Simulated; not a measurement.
# BrFMg: single point in a Gaussian basis

The task is a single point in a Gaussian basis, for BrFMg. SMILES: [F][Mg][Br].

Computed with an electronic-structure code, driven from Python. Level of theory: wB97X-V/6-31G*.

## Step 1: The structure

Bond lengths: F1–Mg2 1.897 Å, Mg2–Br3 2.509 Å. Angles: F1–Mg2–Br3 179.3°.

The script holds or builds the structure itself.

## Step 2: The script

energy.py

```python
'''Single point of BrFMg in a Gaussian basis.'''

import warnings

import dft as az
from ase import Atoms

BASIS = '6-31G*'


def main() -> None:
    warnings.simplefilter('ignore', az.DeckWarning)

    atoms = Atoms(['F', 'Mg', 'Br'], positions=[
        (-1.6996, 0.8935, -0.8415),
        (-0.1667, 0.0753, -0.0802),
        (1.8554, -1.0336, 0.9084),
    ])
    geometry = az.Crystal.molecule_from_ase(atoms)

    job = geometry.calculation()
    job = job.basis(gaussian=BASIS)
    job = job.functional(az.LibraryFunctional('wB97X-V'))
    print(job.to_yaml())
    done = job.run(threads=1)
    report = done.report

    for key in ('converged', 'free_energy_ev', 'reference_energy_ev', 'n_frozen', 'n_occupied', 'n_virtual'):
        print(f'{key:22s} {report[key]}')


if __name__ == '__main__':
    main()
```

## Step 3: The run

Launch:

```
$ python energy.py
```

The program printed:

```text
crystal:
  periodic: [false, false, false]
  atoms:
    - { symbol: F, position_ang: [-1.6996, 0.8935, -0.8415] }
    - { symbol: Mg, position_ang: [-0.1667, 0.0753, -0.0802] }
    - { symbol: Br, position_ang: [1.8554, -1.0336, 0.9084] }
basis:
  gaussian:
    orbitals: "6-31G*"
hamiltonian:
  xc:
    name: wB97X-V

converged              True
free_energy_ev         -78194.16191651033
reference_energy_ev    -78194.16191651033
n_frozen               0
n_occupied             [28, 28]
n_virtual              [41, 41]
```

It took 6.8 s on 1 thread of Arm Neoverse V1, shared host; peak memory 0.24 GiB.

## Step 4: What the engine kept of the run

From the engine's report, whether the script printed it or not:

```
             item         value
SCF cycles in all            16
         orbitals            69
total energy (eV)  -78194.16192
```

## Step 5: The command-line twin

The engine's input of that run, saved to a file, gives the whole log.

input.yaml

```yaml
crystal:
  periodic: [false, false, false]
  atoms:
    - { symbol: F, position_ang: [-1.6996, 0.8935, -0.8415] }
    - { symbol: Mg, position_ang: [-0.1667, 0.0753, -0.0802] }
    - { symbol: Br, position_ang: [1.8554, -1.0336, 0.9084] }
basis:
  gaussian: { orbitals: "6-31G*" }
hamiltonian:
  xc: { name: wB97X-V }
```

Launch:

```
$ dft run input.yaml --threads 1 --pin off --max-ram 4096MiB --backend cpu --events-out ev --progress --plain --runs-dir out
```

The program printed (excerpt; [...] marks lines left out):

```text
Warning: RAYON_NUM_THREADS=1 ignored (pool sized by the plan → 1); use --threads N
[...]
Functional definition: wB97X-V
[...]
      + integral(e_c_pw_opposite_spin*poly(b97_u_opposite, cos0, cos1)) + vv10(b, c)
593 factors; integrals over basis functions are off by at most 4.1e-4 eV
147 factors; integrals over basis functions are off by at most 1.4e-5 eV
[...]
mean field -78194.16191874 eV, -2873.5824486071 hartree, gradient 3.8e-5 eV, S^2 0.000000; 0 other end points of the search recorded, 0 dependent functions left out
reference -78194.16191651 eV, -2873.5824485252 hartree; 28, 28 occupied and 41, 41 virtual orbitals, 593 factors
Total energy: -78194.16191651 eV, -2873.5824485252 hartree
```

Wall time 6.5 s (1 thread of Arm Neoverse V1, shared host); peak memory 0.17 GiB.

Script and command line differ by 0.000 meV in the energy.

## Step 6: What came out

| quantity | value |
| --- | --- |
| total energy | -78194.1619 eV |

**Reading.** The run converged in 16 cycles with 69 orbitals. The geometry is a force-field or estimated start, not a minimum of this method, and the basis set is short of its limit.
